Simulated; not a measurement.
# C5H10O2: geometry and frequencies at several levels

Wanted for C5H10O2: geometry and frequencies at several levels.

Computed with an electronic-structure code (the levels named in each step, unless a step's input says otherwise).

### Step 1. Starting point

Bond lengths (14 of 16 bonds, heavy atoms first): C1–C2 1.523 Å, C2–C3 1.525 Å, C3–C4 1.509 Å, C4–O5 1.201 Å, C4–O6 1.342 Å, O6–C7 1.421 Å, C1–H8 1.084 Å, C1–H9 1.092 Å, C1–H10 1.087 Å, C2–H11 1.095 Å, C2–H12 1.087 Å, C3–H13 1.089 Å, C3–H14 1.096 Å, C7–H15 1.091 Å. Angles (14 of 28 angles, heavy atoms first): C1–C2–C3 111.4°, C2–C3–C4 112.1°, C3–C4–O5 126.0°, C3–C4–O6 110.7°, O5–C4–O6 123.3°, C4–O6–C7 116.1°, C1–C2–H11 109.9°, C1–C2–H12 110.1°, C3–C2–H11 108.7°, C3–C2–H12 109.4°, C2–C1–H8 110.7°, C2–C1–H9 110.5°, C2–C1–H10 110.5°, C2–C3–H13 111.1°.

Structure file:

```xyz
17

C    -3.2828   -0.1904    0.0885
C    -1.9153    0.4771    0.1457
C    -0.7933   -0.5354   -0.0604
C     0.5710    0.1083   -0.0048
O     0.7950    1.2746    0.1769
O     1.5347   -0.8081   -0.1875
C     2.8712   -0.3264   -0.1513
H    -3.3732   -0.9442    0.8628
H    -3.4336   -0.6720   -0.8794
H    -4.0714    0.5438    0.2313
H    -1.8424    1.2443   -0.6319
H    -1.7822    0.9732    1.1039
H    -0.8902   -1.0382   -1.0214
H    -0.8300   -1.3094    0.7143
H     3.0243    0.4130   -0.9393
H     3.0850    0.1392    0.8138
H     3.5104   -1.1923   -0.3024
```

### Step 2. A rough first relaxation, PBE-D4/def2-SVP

File input.yaml:

```yaml
crystal:
  periodic: [false, false, false]
  atoms:
    - { symbol: C, position_ang: [-3.28283, -0.1904, 0.08846] }
    - { symbol: C, position_ang: [-1.91534, 0.47714, 0.14571] }
    - { symbol: C, position_ang: [-0.79325, -0.53537, -0.06045] }
    - { symbol: C, position_ang: [0.57098, 0.10832, -0.00478] }
    - { symbol: O, position_ang: [0.795, 1.2746, 0.1769] }
    - { symbol: O, position_ang: [1.53473, -0.80812, -0.18751] }
    - { symbol: C, position_ang: [2.87116, -0.32639, -0.15127] }
    - { symbol: H, position_ang: [-3.37321, -0.94416, 0.86282] }
    - { symbol: H, position_ang: [-3.43358, -0.672, -0.87942] }
    - { symbol: H, position_ang: [-4.07145, 0.54376, 0.23129] }
    - { symbol: H, position_ang: [-1.84237, 1.24434, -0.63192] }
    - { symbol: H, position_ang: [-1.78222, 0.97318, 1.10393] }
    - { symbol: H, position_ang: [-0.89016, -1.03821, -1.02145] }
    - { symbol: H, position_ang: [-0.83001, -1.30936, 0.71433] }
    - { symbol: H, position_ang: [3.02429, 0.41304, -0.93925] }
    - { symbol: H, position_ang: [3.08503, 0.13919, 0.81381] }
    - { symbol: H, position_ang: [3.51038, -1.19232, -0.30242] }
basis:
  gaussian: { orbitals: def2-SVP }
hamiltonian:
  xc: pbe
  dispersion: d4
relax:
  f_tol: 0.03
  max_steps: 200
```

Run with:

```bash
dft run input.yaml --threads 4 --pin off --max-ram 10240MiB --backend cpu --events-out ev --progress --plain --runs-dir out
```

Output:

```text
Warning: RAYON_NUM_THREADS=4 ignored (pool sized by the plan → 4); use --threads N
The last accepted step is kept in <dir> (removed where the run ends without a failure and the disk answers)
Engine: dft, aarch64-unknown-linux-gnu
Functional definition: PBE
  parameter kappa = 0.804
  parameter beta = 0.06672455060314922
  exchange = pbe_x(kappa = kappa, mu = beta*pi^2/3)
  correlation = pbe_c(beta = beta)
1656 factors; their error is unknown
mean field evaluation 1: about -9409.2518 eV, gradient 8.0e1 eV
mean field evaluation 2: about -9387.9873 eV, gradient 1.3e2 eV
mean field evaluation 4: about -9423.9688 eV, gradient 1.0e1 eV
mean field evaluation 8: about -9424.1656 eV, gradient 4.0e-1 eV
mean field evaluation 16: about -9424.0890 eV, gradient 2.8e-4 eV
mean field -9424.08901725 eV, -346.3288835071 hartree, gradient 4.7e-5 eV, S^2 0.000000; 0 other end points of the search recorded, 0 dependent functions left out
the calculation of the forces begins
reference -9424.08905696 eV, -346.3288849662 hartree; 28, 28 occupied and 120, 120 virtual orbitals, 1656 factors
relax step   1: F+E_penalty+E_count = -9424.40792879 eV  Δ(F+E_penalty+E_count) = +0.000e0 eV  max|allowed force component| = 1.382e0 eV/Å  Δτ_max = 0.0000 Å  (29 SCF iters, accepted)
these checks for a lower state are left out or cut short: starts, cluster_reference, orbital_swaps, neighbouring_geometries, increment
1656 factors; their error is unknown
mean field -9424.18318027 eV, -346.3323439342 hartree, gradient 1.1e-5 eV, S^2 0.000000; 0 other end points of the search recorded, 0 dependent functions left out
the calculation of the forces begins
reference -9424.18322020 eV, -346.3323454015 hartree; 28, 28 occupied and 120, 120 virtual orbitals, 1656 factors
relax step   2: F+E_penalty+E_count = -9424.49959062 eV  Δ(F+E_penalty+E_count) = -9.166e-2 eV  max|allowed force component| = 2.973e-1 eV/Å  Δτ_max = 0.0476 Å  (33 SCF iters, accepted)
these checks for a lower state are left out or cut short: starts, cluster_reference, orbital_swaps, neighbouring_geometries, increment
1656 factors; their error is unknown
mean field evaluation 32: about -9424.1923 eV, gradient 1.1e-5 eV
mean field -9424.19231015 eV, -346.3326794512 hartree, gradient 1.1e-5 eV, S^2 0.000000; 0 other end points of the search recorded, 0 dependent functions left out
the calculation of the forces begins
reference -9424.19235013 eV, -346.3326809202 hartree; 28, 28 occupied and 120, 120 virtual orbitals, 1656 factors
relax step   3: F+E_penalty+E_count = -9424.50848983 eV  Δ(F+E_penalty+E_count) = -8.899e-3 eV  max|allowed force component| = 8.767e-2 eV/Å  Δτ_max = 0.0138 Å  (33 SCF iters, accepted)
these checks for a lower state are left out or cut short: starts, cluster_reference, orbital_swaps, neighbouring_geometries, increment
1656 factors; their error is unknown
mean field -9424.19196517 eV, -346.3326667734 hartree, gradient 1.1e-5 eV, S^2 0.000000; 0 other end points of the search recorded, 0 dependent functions left out
the calculation of the forces begins
reference -9424.19200516 eV, -346.3326682429 hartree; 28, 28 occupied and 120, 120 virtual orbitals, 1656 factors
relax step   4: F+E_penalty+E_count = -9424.50810838 eV  Δ(F+E_penalty+E_count) = +3.814e-4 eV  max|allowed force component| = 1.550e-1 eV/Å  Δτ_max = 0.0113 Å  (33 SCF iters, rejected (line search))
these checks for a lower state are left out or cut short: starts, cluster_reference, orbital_swaps, neighbouring_geometries, increment
1656 factors; their error is unknown
mean field -9424.19278368 eV, -346.3326968529 hartree, gradient 1.1e-5 eV, S^2 0.000000; 0 other end points of the search recorded, 0 dependent functions left out
the calculation of the forces begins
reference -9424.19282365 eV, -346.3326983218 hartree; 28, 28 occupied and 120, 120 virtual orbitals, 1656 factors
relax step   5: F+E_penalty+E_count = -9424.50883810 eV  Δ(F+E_penalty+E_count) = -3.483e-4 eV  max|allowed force component| = 1.498e-2 eV/Å  Δτ_max = 0.0053 Å  (33 SCF iters, accepted)
1656 factors; their error is unknown
mean field evaluation 64: about -9424.1928 eV, gradient 4.0e-4 eV
mean field -9424.19278368 eV, -346.3326968529 hartree, gradient 2.0e-5 eV, S^2 0.000000; 1 other end points of the search recorded, 0 dependent functions left out
the calculation of the forces begins
reference -9424.19282365 eV, -346.3326983218 hartree; 28, 28 occupied and 120, 120 virtual orbitals, 1656 factors
Total energy: -9424.50887807 eV, -346.3443131075 hartree
Atom 0 at    -3.312109    -0.183017     0.087448 Å, force     0.014978    -0.004858    -0.000367 eV/Å
Atom 1 at    -1.930643     0.469754     0.140411 Å, force     0.000317     0.004982     0.003016 eV/Å
Atom 2 at    -0.791814    -0.529803    -0.054624 Å, force    -0.011289    -0.006278     0.001009 eV/Å
Atom 3 at     0.583524     0.105146    -0.000865 Å, force    -0.008515     0.009482    -0.006740 eV/Å
Atom 4 at     0.817131     1.284852     0.182093 Å, force     0.000610     0.004406     0.003342 eV/Å
Atom 5 at     1.555456    -0.826588    -0.187347 Å, force    -0.008380    -0.013470     0.000894 eV/Å
Atom 6 at     2.896044    -0.326430    -0.153114 Å, force     0.010653     0.007895     0.000382 eV/Å
Atom 7 at    -3.427332    -0.956226     0.876269 Å, force    -0.001326     0.003062    -0.003940 eV/Å
Atom 8 at    -3.489425    -0.681760    -0.888801 Å, force    -0.001219     0.000806     0.003400 eV/Å
Atom 9 at    -4.119838     0.562457     0.231764 Å, force     0.009622    -0.002560    -0.000778 eV/Å
Atom 10 at    -1.847587     1.263281    -0.631992 Å, force    -0.000064    -0.000110     0.001667 eV/Å
Atom 11 at    -1.786372     0.992856     1.109340 Å, force    -0.000497    -0.000621    -0.003543 eV/Å
Atom 12 at    -0.880792    -1.063940    -1.026618 Å, force     0.003196     0.000874     0.004114 eV/Å
Atom 13 at    -0.822169    -1.335320     0.712352 Å, force     0.001164    -0.000280    -0.002699 eV/Å
Atom 14 at     3.059432     0.430180    -0.947885 Å, force    -0.002959    -0.004008     0.003796 eV/Å
Atom 15 at     3.118510     0.150566     0.823454 Å, force    -0.002222    -0.003054    -0.004365 eV/Å
Atom 16 at     3.555135    -1.198769    -0.313103 Å, force    -0.004069     0.003731     0.000812 eV/Å
Dipole moment:     0.052784    -0.309652    -0.051692 e Å
```

Run time: 8.7 s. Hardware: 4 threads of Arm Neoverse V2, shared host; peak memory 0.2 GiB.

Step by step:

```
step  E - E(step 1) (eV)  largest force component (eV/Å)
   1              0.0000                          1.3820
   2             -0.0917                          0.2973
   3             -0.1006                          0.0877
   4             -0.1002                          0.1550
   5             -0.1009                          0.0150
```

Step 1 is the start. Step 4 was tried and not accepted.

Before: Bond lengths (14 of 16 bonds, heavy atoms first): C1–C2 1.523 Å, C2–C3 1.525 Å, C3–C4 1.509 Å, C4–O5 1.201 Å, C4–O6 1.342 Å, O6–C7 1.421 Å, C1–H8 1.084 Å, C1–H9 1.092 Å, C1–H10 1.087 Å, C2–H11 1.095 Å, C2–H12 1.087 Å, C3–H13 1.089 Å, C3–H14 1.096 Å, C7–H15 1.091 Å. Angles (14 of 28 angles, heavy atoms first): C1–C2–C3 111.4°, C2–C3–C4 112.1°, C3–C4–O5 126.0°, C3–C4–O6 110.7°, O5–C4–O6 123.3°, C4–O6–C7 116.1°, C1–C2–H11 109.9°, C1–C2–H12 110.1°, C3–C2–H11 108.7°, C3–C2–H12 109.4°, C2–C1–H8 110.7°, C2–C1–H9 110.5°, C2–C1–H10 110.5°, C2–C3–H13 111.1°.

After: Bond lengths (14 of 16 bonds, heavy atoms first): C1–C2 1.529 Å, C2–C3 1.528 Å, C3–C4 1.516 Å, C4–O5 1.216 Å, C4–O6 1.359 Å, O6–C7 1.431 Å, C1–H8 1.111 Å, C1–H9 1.111 Å, C1–H10 1.109 Å, C2–H11 1.110 Å, C2–H12 1.111 Å, C3–H13 1.113 Å, C3–H14 1.113 Å, C7–H15 1.109 Å. Angles (14 of 28 angles, heavy atoms first): C1–C2–C3 112.9°, C2–C3–C4 113.4°, C3–C4–O5 125.9°, C3–C4–O6 110.9°, O5–C4–O6 123.2°, C4–O6–C7 115.3°, C1–C2–H11 110.4°, C1–C2–H12 110.4°, C3–C2–H11 108.8°, C3–C2–H12 108.8°, C2–C1–H8 111.5°, C2–C1–H9 111.5°, C2–C1–H10 111.5°, C2–C3–H13 111.5°.

### Step 3. Relaxation, PBE0-D4/def2-TZVP

File input.yaml:

```yaml
crystal:
  periodic: [false, false, false]
  atoms:
    - { symbol: C, position_ang: [-3.31210859, -0.18301703, 0.08744759] }
    - { symbol: C, position_ang: [-1.93064349, 0.46975391, 0.1404105] }
    - { symbol: C, position_ang: [-0.79181396, -0.52980332, -0.05462353] }
    - { symbol: C, position_ang: [0.58352382, 0.10514625, -0.00086508] }
    - { symbol: O, position_ang: [0.8171307, 1.28485196, 0.18209276] }
    - { symbol: O, position_ang: [1.55545632, -0.82658755, -0.18734691] }
    - { symbol: C, position_ang: [2.89604422, -0.32642958, -0.15311407] }
    - { symbol: H, position_ang: [-3.42733241, -0.95622572, 0.87626866] }
    - { symbol: H, position_ang: [-3.48942541, -0.68176037, -0.88880136] }
    - { symbol: H, position_ang: [-4.1198376, 0.56245719, 0.23176387] }
    - { symbol: H, position_ang: [-1.84758736, 1.2632806, -0.63199196] }
    - { symbol: H, position_ang: [-1.78637168, 0.99285617, 1.1093398] }
    - { symbol: H, position_ang: [-0.88079221, -1.06394046, -1.02661814] }
    - { symbol: H, position_ang: [-0.82216898, -1.3353196, 0.7123524] }
    - { symbol: H, position_ang: [3.05943152, 0.43018037, -0.94788543] }
    - { symbol: H, position_ang: [3.11850974, 0.15056614, 0.82345386] }
    - { symbol: H, position_ang: [3.55513539, -1.19876896, -0.31310295] }
basis:
  gaussian: { orbitals: def2-TZVP }
hamiltonian:
  xc: pbe0
  dispersion: d4
relax:
  f_tol: 0.004
  max_steps: 150
```

Run with:

```bash
dft run input.yaml --threads 4 --pin off --max-ram 10240MiB --backend cpu --events-out ev --progress --plain --runs-dir out
```

Output:

```text
Warning: RAYON_NUM_THREADS=4 ignored (pool sized by the plan → 4); use --threads N
[... 2 set-up lines as earlier in the session ...]
Functional definition: PBE0
  parameter a = 0.25
[... 2 set-up lines as earlier in the session ...]
  exchange = (1 - a)*pbe_x(kappa = kappa, mu = beta*pi^2/3) + a*exact_x
[... 1 set-up line as earlier in the session ...]
1642 factors; their error is unknown
mean field evaluation 1: about -9423.9189 eV, gradient 7.5e1 eV
mean field evaluation 2: about -9417.8377 eV, gradient 9.3e1 eV
mean field evaluation 4: about -9435.4227 eV, gradient 5.9e0 eV
mean field evaluation 8: about -9435.4926 eV, gradient 1.9e-1 eV
mean field evaluation 16: about -9435.4793 eV, gradient 6.0e-4 eV
mean field -9435.47927171 eV, -346.7474676379 hartree, gradient 4.0e-5 eV, S^2 0.000000; 0 other end points of the search recorded, 0 dependent functions left out
the calculation of the forces begins
reference -9435.47930892 eV, -346.7474690052 hartree; 28, 28 occupied and 249, 249 virtual orbitals, 1642 factors
relax step   1: F+E_penalty+E_count = -9435.74466242 eV  Δ(F+E_penalty+E_count) = +0.000e0 eV  max|allowed force component| = 1.377e0 eV/Å  Δτ_max = 0.0000 Å  (31 SCF iters, accepted)
these checks for a lower state are left out or cut short: starts, cluster_reference, orbital_swaps, neighbouring_geometries, increment
1642 factors; their error is unknown
mean field -9435.55001754 eV, -346.7500674991 hartree, gradient 1.5e-5 eV, S^2 0.000000; 0 other end points of the search recorded, 0 dependent functions left out
the calculation of the forces begins
reference -9435.55005438 eV, -346.7500688529 hartree; 28, 28 occupied and 249, 249 virtual orbitals, 1642 factors
relax step   2: F+E_penalty+E_count = -9435.81723347 eV  Δ(F+E_penalty+E_count) = -7.257e-2 eV  max|allowed force component| = 2.525e-1 eV/Å  Δτ_max = 0.0365 Å  (33 SCF iters, accepted)
these checks for a lower state are left out or cut short: starts, cluster_reference, orbital_swaps, neighbouring_geometries, increment
1642 factors; their error is unknown
mean field evaluation 32: about -9435.5556 eV, gradient 8.8e-3 eV
mean field -9435.55558335 eV, -346.7502720388 hartree, gradient 1.6e-5 eV, S^2 0.000000; 0 other end points of the search recorded, 0 dependent functions left out
the calculation of the forces begins
reference -9435.55562007 eV, -346.7502733882 hartree; 28, 28 occupied and 249, 249 virtual orbitals, 1642 factors
relax step   3: F+E_penalty+E_count = -9435.82316085 eV  Δ(F+E_penalty+E_count) = -5.927e-3 eV  max|allowed force component| = 8.360e-2 eV/Å  Δτ_max = 0.0095 Å  (33 SCF iters, accepted)
these checks for a lower state are left out or cut short: starts, cluster_reference, orbital_swaps, neighbouring_geometries, increment
1642 factors; their error is unknown
mean field -9435.55562029 eV, -346.7502733963 hartree, gradient 1.5e-5 eV, S^2 0.000000; 0 other end points of the search recorded, 0 dependent functions left out
the calculation of the forces begins
reference -9435.55565700 eV, -346.7502747455 hartree; 28, 28 occupied and 249, 249 virtual orbitals, 1642 factors
relax step   4: F+E_penalty+E_count = -9435.82330961 eV  Δ(F+E_penalty+E_count) = -1.488e-4 eV  max|allowed force component| = 4.333e-2 eV/Å  Δτ_max = 0.0040 Å  (33 SCF iters, accepted)
these checks for a lower state are left out or cut short: starts, cluster_reference, orbital_swaps, neighbouring_geometries, increment
1642 factors; their error is unknown
mean field -9435.55567695 eV, -346.7502754787 hartree, gradient 1.5e-5 eV, S^2 0.000000; 0 other end points of the search recorded, 0 dependent functions left out
the calculation of the forces begins
reference -9435.55571367 eV, -346.7502768280 hartree; 28, 28 occupied and 249, 249 virtual orbitals, 1642 factors
relax step   5: F+E_penalty+E_count = -9435.82335635 eV  Δ(F+E_penalty+E_count) = -4.675e-5 eV  max|allowed force component| = 1.141e-2 eV/Å  Δτ_max = 0.0024 Å  (34 SCF iters, accepted)
these checks for a lower state are left out or cut short: starts, cluster_reference, orbital_swaps, neighbouring_geometries, increment
1642 factors; their error is unknown
mean field -9435.55570228 eV, -346.7502764093 hartree, gradient 1.6e-5 eV, S^2 0.000000; 0 other end points of the search recorded, 0 dependent functions left out
the calculation of the forces begins
reference -9435.55573899 eV, -346.7502777586 hartree; 28, 28 occupied and 249, 249 virtual orbitals, 1642 factors
relax step   6: F+E_penalty+E_count = -9435.82336382 eV  Δ(F+E_penalty+E_count) = -7.469e-6 eV  max|allowed force component| = 4.299e-3 eV/Å  Δτ_max = 0.0005 Å  (33 SCF iters, accepted)
these checks for a lower state are left out or cut short: starts, cluster_reference, orbital_swaps, neighbouring_geometries, increment
1642 factors; their error is unknown
mean field -9435.55570544 eV, -346.7502765256 hartree, gradient 1.5e-5 eV, S^2 0.000000; 0 other end points of the search recorded, 0 dependent functions left out
the calculation of the forces begins
reference -9435.55574216 eV, -346.7502778749 hartree; 28, 28 occupied and 249, 249 virtual orbitals, 1642 factors
relax step   7: F+E_penalty+E_count = -9435.82336501 eV  Δ(F+E_penalty+E_count) = -1.185e-6 eV  max|allowed force component| = 1.564e-3 eV/Å  Δτ_max = 0.0003 Å  (33 SCF iters, accepted)
1642 factors; their error is unknown
mean field evaluation 64: about -9435.5608 eV, gradient 4.2e-4 eV
mean field -9435.55570544 eV, -346.7502765256 hartree, gradient 1.5e-5 eV, S^2 0.000000; 1 other end points of the search recorded, 0 dependent functions left out
the calculation of the forces begins
reference -9435.55574216 eV, -346.7502778749 hartree; 28, 28 occupied and 249, 249 virtual orbitals, 1642 factors
Total energy: -9435.82340173 eV, -346.7601141826 hartree
Atom 0 at    -3.280779    -0.187914     0.085377 Å, force     0.000114    -0.000126    -0.000040 eV/Å
Atom 1 at    -1.915466     0.473897     0.140782 Å, force     0.000151     0.000374     0.000053 eV/Å
Atom 2 at    -0.789770    -0.522462    -0.053132 Å, force    -0.000582    -0.000030     0.000080 eV/Å
Atom 3 at     0.575800     0.101995    -0.001711 Å, force     0.001564     0.000869    -0.000089 eV/Å
Atom 4 at     0.808883     1.266891     0.177961 Å, force    -0.001370     0.000061    -0.000241 eV/Å
Atom 5 at     1.533471    -0.819162    -0.184610 Å, force     0.000060    -0.000984     0.000522 eV/Å
Atom 6 at     2.867000    -0.323539    -0.151512 Å, force     0.000404     0.000143    -0.000266 eV/Å
Atom 7 at    -3.386004    -0.949022     0.863883 Å, force    -0.000026     0.000011    -0.000052 eV/Å
Atom 8 at    -3.446459    -0.678664    -0.878024 Å, force    -0.000001     0.000020     0.000033 eV/Å
Atom 9 at    -4.080255     0.542268     0.226456 Å, force     0.000183    -0.000049    -0.000012 eV/Å
Atom 10 at    -1.840322     1.252330    -0.623256 Å, force     0.000038     0.000027     0.000091 eV/Å
Atom 11 at    -1.780409     0.984952     1.097790 Å, force    -0.000033    -0.000020     0.000006 eV/Å
Atom 12 at    -0.880872    -1.043230    -1.012765 Å, force    -0.000172    -0.000090    -0.000007 eV/Å
Atom 13 at    -0.822391    -1.311113     0.706816 Å, force    -0.000036    -0.000133    -0.000169 eV/Å
Atom 14 at     3.022340     0.417629    -0.936940 Å, force    -0.000097     0.000085     0.000183 eV/Å
Atom 15 at     3.082582     0.138893     0.812852 Å, force     0.000049    -0.000168     0.000033 eV/Å
Atom 16 at     3.509800    -1.186509    -0.311188 Å, force    -0.000245     0.000010    -0.000124 eV/Å
Dipole moment:     0.019982    -0.340336    -0.055356 e Å
```

It took 40 s on 4 threads of Arm Neoverse V2, shared host; peak memory 0.9 GiB.

Step by step:

| step | E - E(step 1) (eV) | largest force component (eV/Å) |
| --- | --- | --- |
| 1 | 0.0000 | 1.3773 |
| 2 | -0.0726 | 0.2525 |
| 3 | -0.0785 | 0.0836 |
| 4 | -0.0786 | 0.0433 |
| 5 | -0.0787 | 0.0114 |
| 6 | -0.0787 | 0.0043 |
| 7 | -0.0787 | 0.0016 |

Step 1 is the start.

Before: Bond lengths (14 of 16 bonds, heavy atoms first): C1–C2 1.529 Å, C2–C3 1.528 Å, C3–C4 1.516 Å, C4–O5 1.216 Å, C4–O6 1.359 Å, O6–C7 1.431 Å, C1–H8 1.111 Å, C1–H9 1.111 Å, C1–H10 1.109 Å, C2–H11 1.110 Å, C2–H12 1.111 Å, C3–H13 1.113 Å, C3–H14 1.113 Å, C7–H15 1.109 Å. Angles (14 of 28 angles, heavy atoms first): C1–C2–C3 112.9°, C2–C3–C4 113.4°, C3–C4–O5 125.9°, C3–C4–O6 110.9°, O5–C4–O6 123.2°, C4–O6–C7 115.3°, C1–C2–H11 110.4°, C1–C2–H12 110.4°, C3–C2–H11 108.8°, C3–C2–H12 108.8°, C2–C1–H8 111.5°, C2–C1–H9 111.5°, C2–C1–H10 111.5°, C2–C3–H13 111.5°.

After: Bond lengths (14 of 16 bonds, heavy atoms first): C1–C2 1.518 Å, C2–C3 1.516 Å, C3–C4 1.502 Å, C4–O5 1.201 Å, C4–O6 1.341 Å, O6–C7 1.423 Å, C1–H8 1.094 Å, C1–H9 1.094 Å, C1–H10 1.092 Å, C2–H11 1.093 Å, C2–H12 1.093 Å, C3–H13 1.096 Å, C3–H14 1.096 Å, C7–H15 1.091 Å. Angles (14 of 28 angles, heavy atoms first): C1–C2–C3 112.1°, C2–C3–C4 113.4°, C3–C4–O5 125.8°, C3–C4–O6 111.0°, O5–C4–O6 123.2°, C4–O6–C7 115.3°, C1–C2–H11 110.3°, C1–C2–H12 110.3°, C3–C2–H11 109.1°, C3–C2–H12 109.1°, C2–C1–H8 111.3°, C2–C1–H9 111.3°, C2–C1–H10 111.2°, C2–C3–H13 111.3°.

(Continued in part 2 of 2.)
